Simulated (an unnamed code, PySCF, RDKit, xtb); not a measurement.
# Solving GeHTeClO, step by step, part 2 of 2

Given the formula GeHTeClO and nothing else, which arrangement of the atoms is the most stable in the gas at 200 K, and what are its properties?

xtb, the unnamed code and PySCF; isolated molecules. The steps go on from the part before.

### 12 Free energies and the winner

Energies in kcal/mol from c191a; G adds the thermal terms to the CCSD(T)/def2-SVP + MP2/def2-TZVPP - MP2/def2-SVP energy. The columns left of the relaxed level are at the tight-binding geometries.

```tsv
label	SMILES	spin	GFN2-xTB	HF/STO-3G	r2SCAN-D4/def2-SVP	PBE0-D3(BJ)/def2-SVP	HF/def2-SVP	MP2/def2-SVP	CCSD(T)/def2-SVP + MP2/def2-TZVPP - MP2/def2-SVP	G	share at equilibrium	T1
c191a	[OH][Ge]([Cl])=[Te]	singlet	0.0	0.0	0.0	0.0	0.0	0.0	0.0	0.0	100.0 %	0.014
c773	[OH][Ge][Te][Cl] ‡	singlet	0.9	13.3	14.8	13.6	18.3	23.6	17.4	17.2	< 0.1 %	0.015
c808	[Cl][Ge]1[OH][Te]1 ‡	singlet	4.0	20.8	20.6	19.9	27.2	29.2	24.3	24.0	< 0.1 %	0.015
```

‡ marks the bonded skeleton alone, with all bonds drawn single: no Lewis structure was assigned that passes a check against the bond lengths.

Lowest found: c191a, `[OH][Ge]([Cl])=[Te]`, a singlet of point group Cs. Bond lengths: Cl1–Ge2 2.156 Å, Ge2–O3 1.753 Å, Ge2–Te4 2.346 Å, O3–H5 0.967 Å. Angles: Cl1–Ge2–O3 103.1°, Cl1–Ge2–Te4 128.8°, O3–Ge2–Te4 128.1°, Ge2–O3–H5 112.3°.

```xyz
5

Cl   -1.4868   -2.5603    3.7195
Ge   -0.4427   -2.7424    1.8416
O    -1.6798   -3.3430    0.7551
Te    1.8008   -2.2589    1.3540
H    -2.5310   -3.4627    1.1988
```

### 13 Density, orbitals and dipole (PBE0/def2-TZVPD)

input.yaml

```yaml
crystal:
  periodic: [false, false, false]
  atoms:
    - {symbol: Cl, position_ang: [-1.486768, -2.560254, 3.719526]}
    - {symbol: Ge, position_ang: [-0.442732, -2.742351, 1.841569]}
    - {symbol: O, position_ang: [-1.679765, -3.343000, 0.755116]}
    - {symbol: Te, position_ang: [1.800834, -2.258922, 1.354004]}
    - {symbol: H, position_ang: [-2.530986, -3.462655, 1.198768]}
basis:
  gaussian:
    orbitals: def2-TZVPD
total_charge: 0
hamiltonian:
  xc: {name: PBE0}
output: {forces: true, orbitals: {seedname: orbitals}}
```

Run with:

```console
dft run input.yaml --threads 1 --pin off --max-ram 2610MiB --events-out events.jsonl --progress --plain --runs-dir runs
```

Standard output, shortened:

```text
Warning: RAYON_NUM_THREADS=1 ignored (pool sized by the plan → 1); use --threads N
Functional definition: PBE0
  name "PBE0"
[...]
1446 factors; their error is unknown
[...]
mean field -78388.34557378 eV, -2880.7185663073 hartree, gradient 5.0e-5 eV, S^2 0.000000; 0 other end points of the search recorded, 0 dependent functions left out
[...]
reference -78388.34562142 eV, -2880.7185680582 hartree; 41, 41 occupied and 167, 167 virtual orbitals, 1446 factors
Total energy: -78388.34562142 eV, -2880.7185680582 hartree
Atom 0 at    -1.486768    -2.560254     3.719526 Å, force     0.081837    -0.014475    -0.147970 eV/Å
Atom 1 at    -0.442732    -2.742351     1.841569 Å, force    -0.062021     0.008480     0.101926 eV/Å
Atom 2 at    -1.679765    -3.343000     0.755116 Å, force    -0.100137    -0.005133     0.088560 eV/Å
Atom 3 at     1.800834    -2.258922     1.354004 Å, force    -0.065874    -0.013926     0.015445 eV/Å
Atom 4 at    -2.530986    -3.462655     1.198768 Å, force     0.146196     0.025054    -0.057962 eV/Å
Dipole moment:    -0.308912    -0.066585     0.067067 e Å
```

Wall time 30 s (1 thread of Intel Xeon at 2.50GHz (Skylake/Cascade Lake), shared host); peak memory 0.68 GiB.

### 14 Frequencies after a tight-binding relaxation (GFN2-xTB)

start.xyz

```xyz
5
c191a
Cl    -1.486768    -2.560254     3.719526
Ge    -0.442732    -2.742351     1.841569
O     -1.679765    -3.343000     0.755116
Te     1.800834    -2.258922     1.354004
H     -2.530986    -3.462655     1.198768
```

Run with:

```console
xtb start.xyz --gfn 2 --ohess tight
```

Standard output, shortened:

```text
* xtb version 6.7.1
[...]
          :  # basis functions                  35          :
[...]
          :  # electrons                        24          :
[...]
          :  Hamiltonian                  GFN2-xTB          :
[...]
          :  net charge                          0          :
          :  unpaired electrons                  0          :
[...]
   *** convergence criteria satisfied after 19 iterations ***
[...]
   *** GEOMETRY OPTIMIZATION CONVERGED AFTER 10 ITERATIONS ***
[...]
   *** convergence criteria satisfied after 3 iterations ***
[...]
         ::                     SUMMARY                     ::
         :::::::::::::::::::::::::::::::::::::::::::::::::::::
         :: total energy             -14.258367269899 Eh    ::
         :: gradient norm              0.000289514153 Eh/a0 ::
         :: HOMO-LUMO gap              2.654039142746 eV    ::
         ::.................................................::
         :: SCC energy               -14.291773479666 Eh    ::
         :: -> isotropic ES            0.008296318634 Eh    ::
         :: -> anisotropic ES         -0.004042861721 Eh    ::
         :: -> anisotropic XC         -0.009042929484 Eh    ::
         :: -> dispersion             -0.004348169355 Eh    ::
         :: repulsion energy           0.033406209767 Eh    ::
         :: add. restraining           0.000000000000 Eh    ::
         :: total charge              -0.000000000000 e     ::
         :::::::::::::::::::::::::::::::::::::::::::::::::::::
[...]
        12        2.0000           -0.3691230             -10.0443 (HOMO)
        13                         -0.2715889              -7.3903 (LUMO)
[...]
     #   Z          covCN         q      C6AA      α(0)
     1  17 Cl       0.814    -0.204   105.493    15.712
     2  32 Ge       2.555     0.364   214.069    28.658
     3   8 O        1.586    -0.469    22.274     6.369
     4  52 Te       0.959    -0.013   429.516    38.624
     5   1 H        0.808     0.321     0.660     1.276
[...]
          | TOTAL ENERGY              -14.258367269871 Eh   |
          | TOTAL ENTHALPY            -14.236894053371 Eh   |
          | TOTAL FREE ENERGY         -14.277816958297 Eh   |
          | GRADIENT NORM               0.000289405633 Eh/α |
[...]
```

### 15 Electronic excitations (TD-CAM-B3LYP/def2-SVPD)

An in-house driver calls PySCF's response routines at TD-CAM-B3LYP/def2-SVPD; it has no typed input.

Standard output:

```text
coarse grid: 29416 points
cycle   1  E = -2878.8544236331  dE = -2.652e+01  |g| = 2.810e+00  |ddm| = 1.166e+01
cycle   2  E = -2874.3072049831  dE =  4.547e+00  |g| = 3.605e+00  |ddm| = 1.324e+01
cycle   3  E = -2880.1802748082  dE = -5.873e+00  |g| = 1.187e+00  |ddm| = 8.333e+00
cycle   4  E = -2880.7177454457  dE = -5.375e-01  |g| = 5.816e-01  |ddm| = 2.244e+00
cycle   5  E = -2880.7695391522  dE = -5.179e-02  |g| = 2.732e-01  |ddm| = 6.953e-01
cycle   6  E = -2880.7847272127  dE = -1.519e-02  |g| = 6.732e-02  |ddm| = 3.291e-01
cycle   7  E = -2880.7859112424  dE = -1.184e-03  |g| = 1.329e-02  |ddm| = 1.159e-01
cycle   8  E = -2880.7859631688  dE = -5.193e-05  |g| = 5.004e-03  |ddm| = 2.792e-02
cycle   9  E = -2880.7859684317  dE = -5.263e-06  |g| = 1.784e-03  |ddm| = 6.920e-03
final grid: 55408 points
cycle  10  E = -2880.7859778699  dE = -4.405e-07  |g| = 1.790e-03  |ddm| = 6.243e-03
cycle  11  E = -2880.7859774812  dE =  3.887e-07  |g| = 2.138e-03  |ddm| = 6.236e-03
cycle  12  E = -2880.7859790844  dE = -1.603e-06  |g| = 3.383e-04  |ddm| = 3.630e-03
cycle  13  E = -2880.7859791068  dE = -2.240e-08  |g| = 6.681e-05  |ddm| = 3.616e-04
cycle  14  E = -2880.7859791120  dE = -5.229e-09  |g| = 5.342e-05  |ddm| = 3.105e-04
cycle  15  E = -2880.7859791129  dE = -9.354e-10  |g| = 9.635e-06  |ddm| = 1.200e-04
converged SCF energy = -2880.7859791129

Static polarisability (au): isotropic 95.049, principal 68.661 84.184 132.302

Singlet excitations
state   eV       nm        f      main configurations
  1   3.0445    407.2   0.00912   H->L 0.97
  2   3.0719    403.6   0.00002   H->L+1 0.99
  3   3.3153    374.0   0.00676   H-1->L 0.98
  4   4.0592    305.4   0.08156   H-1->L+1 0.88
  5   5.8108    213.4   0.00746   H-1->L+2 0.57, H-1->L+3 0.22
  6   5.8490    212.0   0.03463   H->L+2 0.58, H-2->L 0.18, H->L+3 0.11
  7   6.1729    200.9   0.04717   H->L+4 0.49, H->L+3 0.14, H->L+2 0.12
  8   6.2096    199.7   0.00049   H-2->L+1 0.95

Triplet excitations (Tamm-Dancoff, eV): 2.5378 2.7863 2.7974
```

The roots found:

```tsv
excited state	energy (eV)	strength
1	3.045	0.0091
2	3.072	0.0000
3	3.315	0.0068
4	4.059	0.0816
5	5.811	0.0075
6	5.849	0.0346
7	6.173	0.0472
8	6.210	0.0005
```

### 16 The cation at the same geometry (PBE0/def2-TZVPD)

Edit input.yaml of step 13 so:

```diff
@@ -1 +1,4 @@
+basis:
+  gaussian:
+    orbitals: def2-TZVPD
 crystal:
@@ -8,8 +11,7 @@
     - {symbol: H, position_ang: [-2.530986, -3.462655, 1.198768]}
-basis:
-  gaussian:
-    orbitals: def2-TZVPD
-total_charge: 0
+magnetization:
+  spin_polarized: true
+  initial_magnetization: 1
+total_charge: 1
 hamiltonian:
   xc: {name: PBE0}
-output: {forces: true, orbitals: {seedname: orbitals}}
```

Run with:

```console
dft run input.yaml --threads 1 --pin off --max-ram 2610MiB --events-out events.jsonl --progress --plain --runs-dir runs
```

Standard output:

```text
Warning: RAYON_NUM_THREADS=1 ignored (pool sized by the plan → 1); use --threads N
[... 2 set-up lines as earlier in the session ...]
  parameter a = 0.25
  parameter kappa = 0.804
  parameter beta = 0.06672455060314922
  exchange = (1 - a)*pbe_x(kappa = kappa, mu = beta*pi^2/3) + a*exact_x
  correlation = pbe_c(beta = beta)
1446 factors; their error is unknown
mean field evaluation 1: about -78366.3652 eV, gradient 6.0e1 eV
mean field evaluation 2: about -78211.3385 eV, gradient 1.5e2 eV
mean field evaluation 4: about -78378.5065 eV, gradient 1.4e1 eV
mean field evaluation 8: about -78379.2595 eV, gradient 2.1e-1 eV
mean field evaluation 16: about -78379.6826 eV, gradient 1.7e-3 eV
mean field evaluation 32: about -78379.6826 eV, gradient 3.3e-5 eV
mean field -78379.68256695 eV, -2880.4002066783 hartree, gradient 9.8e-6 eV, S^2 0.754966; 2 other end points of the search recorded, 0 dependent functions left out
reference -78379.68261064 eV, -2880.4002082839 hartree; 41, 40 occupied and 167, 168 virtual orbitals, 1446 factors
Total energy: -78379.68261064 eV, -2880.4002082839 hartree
```

Wall time 2.2 min (1 thread of Intel Xeon at 2.50GHz (Skylake/Cascade Lake), shared host); peak memory 1.2 GiB.

Difference from the parent: 8.66 eV.

### 17 The anion at the same geometry (PBE0/def2-TZVPD)

input.yaml

```yaml
crystal:
  periodic: [false, false, false]
  atoms:
    - {symbol: Cl, position_ang: [-1.486768, -2.560254, 3.719526]}
    - {symbol: Ge, position_ang: [-0.442732, -2.742351, 1.841569]}
    - {symbol: O, position_ang: [-1.679765, -3.343000, 0.755116]}
    - {symbol: Te, position_ang: [1.800834, -2.258922, 1.354004]}
    - {symbol: H, position_ang: [-2.530986, -3.462655, 1.198768]}
basis:
  gaussian: {orbitals: def2-TZVPD}
scf: {lower_state_search: "off"}
total_charge: -1
hamiltonian: {xc: pbe0}
magnetization: {spin_polarized: true, initial_magnetization: 1}
```

Run with:

```console
dft run input.yaml --threads 1 --pin off --max-ram 2610MiB --events-out events.jsonl --progress --plain --runs-dir runs
```

Standard output, shortened:

```text
Warning: RAYON_NUM_THREADS=1 ignored (pool sized by the plan → 1); use --threads N
[... 2 set-up lines as earlier in the session ...]
[...]
1446 factors; their error is unknown
[...]
mean field -78389.14491936 eV, -2880.7479417156 hartree, gradient 9.8e-6 eV, S^2 0.756821; 0 other end points of the search recorded, 0 dependent functions left out
reference -78389.14495882 eV, -2880.7479431658 hartree; 42, 41 occupied and 166, 167 virtual orbitals, 1446 factors
Total energy: -78389.14495882 eV, -2880.7479431658 hartree
Checks for a lower state left out: stability, starts, cluster_reference, orbital_swaps, neighbouring_geometries, increment
```

It took 46 s on 1 thread of Intel Xeon at 2.50GHz (Skylake/Cascade Lake), shared host; peak memory 0.69 GiB.

Parent less the species with the added electron: 0.80 eV.

### 18 The triplet at the same geometry (PBE0/def2-TZVPD)

input.yaml

```yaml
crystal:
  periodic: [false, false, false]
  atoms:
    - symbol: Cl
      position_ang: [-1.486768, -2.560254, 3.719526]
    - symbol: Ge
      position_ang: [-0.442732, -2.742351, 1.841569]
    - symbol: O
      position_ang: [-1.679765, -3.343000, 0.755116]
    - symbol: Te
      position_ang: [1.800834, -2.258922, 1.354004]
    - symbol: H
      position_ang: [-2.530986, -3.462655, 1.198768]
basis:
  gaussian: {orbitals: def2-TZVPD}
magnetization: {spin_polarized: true, initial_magnetization: 2}
hamiltonian: {xc: pbe0}
```

Run with:

```console
dft run input.yaml --threads 1 --pin off --max-ram 2610MiB --events-out events.jsonl --progress --plain --runs-dir runs
```

Standard output, shortened:

```text
Warning: RAYON_NUM_THREADS=1 ignored (pool sized by the plan → 1); use --threads N
[... 7 set-up lines as earlier in the session ...]
1446 factors; their error is unknown
mean field evaluation 1: about -78379.4340 eV, gradient 4.2e1 eV
mean field evaluation 2: about -78315.1318 eV, gradient 1.1e2 eV
mean field evaluation 4: about -78384.9903 eV, gradient 9.3e0 eV
mean field evaluation 8: about -78385.2926 eV, gradient 2.0e-1 eV
mean field evaluation 16: about -78385.7123 eV, gradient 1.5e-3 eV
mean field evaluation 32: about -78385.7123 eV, gradient 3.1e-5 eV
mean field -78385.71233644 eV, -2880.6217966202 hartree, gradient 1.0e-5 eV, S^2 2.006527; 5 other end points of the search recorded, 0 dependent functions left out
reference -78385.71238516 eV, -2880.6217984106 hartree; 42, 40 occupied and 166, 168 virtual orbitals, 1446 factors
Total energy: -78385.71238516 eV, -2880.6217984106 hartree
```

Wall time 4.1 min (1 thread of Intel Xeon at 2.50GHz (Skylake/Cascade Lake), shared host); peak memory 1.3 GiB.

It lies 2.63 eV above the singlet.

### 19 Outcome

The summary covers parts 1 to 2.

| quantity | value |
| --- | --- |
| lowest structure found | [OH][Ge]([Cl])=[Te], singlet, Cs |
| next finalist | [OH][Ge][Te][Cl] ‡, singlet, 17.2 kcal/mol higher in G |
| share at equilibrium, among the finalists | 100.0 % |
| funnel | 43 starts, 29 minima at GFN2-xTB, 14 screening runs, 3 relaxed, 3 ranked |
| harmonic wavenumbers, lowest and highest (PBE0-D3(BJ)/def2-SVP) | 108 and 3855 cm⁻¹ |
| rotational constants, same geometry | 0.1532, 0.02842, 0.02397 cm⁻¹ |
| dipole moment (PBE0/def2-TZVPD) | 1.55 D |
| HOMO energy (PBE0/def2-TZVPD) | -6.75 eV |
| LUMO energy (PBE0/def2-TZVPD) | -2.39 eV |
| HOMO–LUMO gap (PBE0/def2-TZVPD) | 4.36 eV |
| lowest excitation (TD-CAM-B3LYP/def2-SVPD) | 3.04 eV (f = 0.009) |
| strongest of the states computed, same level | 4.06 eV (f = 0.082) |
| lowest triplet excitation, same level, Tamm-Dancoff | 2.54 eV |
| vertical ionisation energy | 8.66 eV |
| vertical electron affinity | 0.80 eV |
| vertical triplet less singlet | +2.63 eV |

In words: The search ends on `[OH][Ge]([Cl])=[Te]`. Among the finalists first place is clear (17.2 kcal/mol); structures outside the list aren't covered. HF/STO-3G, r2SCAN-D4/def2-SVP, PBE0-D3(BJ)/def2-SVP, HF/def2-SVP and MP2/def2-SVP already put its bonding pattern lowest among the structures in one piece; GFN2-xTB favours the singlet [OH][Ge]1[Cl][Te]1 ‡ (c027a, not a finalist). Spin-orbit coupling, which matters for elements this heavy, is left out. The search is not exhaustive (a finite list of starts, one conformer a finalist), so a lower isomer can't be ruled out.

‡ marks the bonded skeleton alone, with all bonds drawn single: no Lewis structure was assigned that passes a check against the bond lengths.
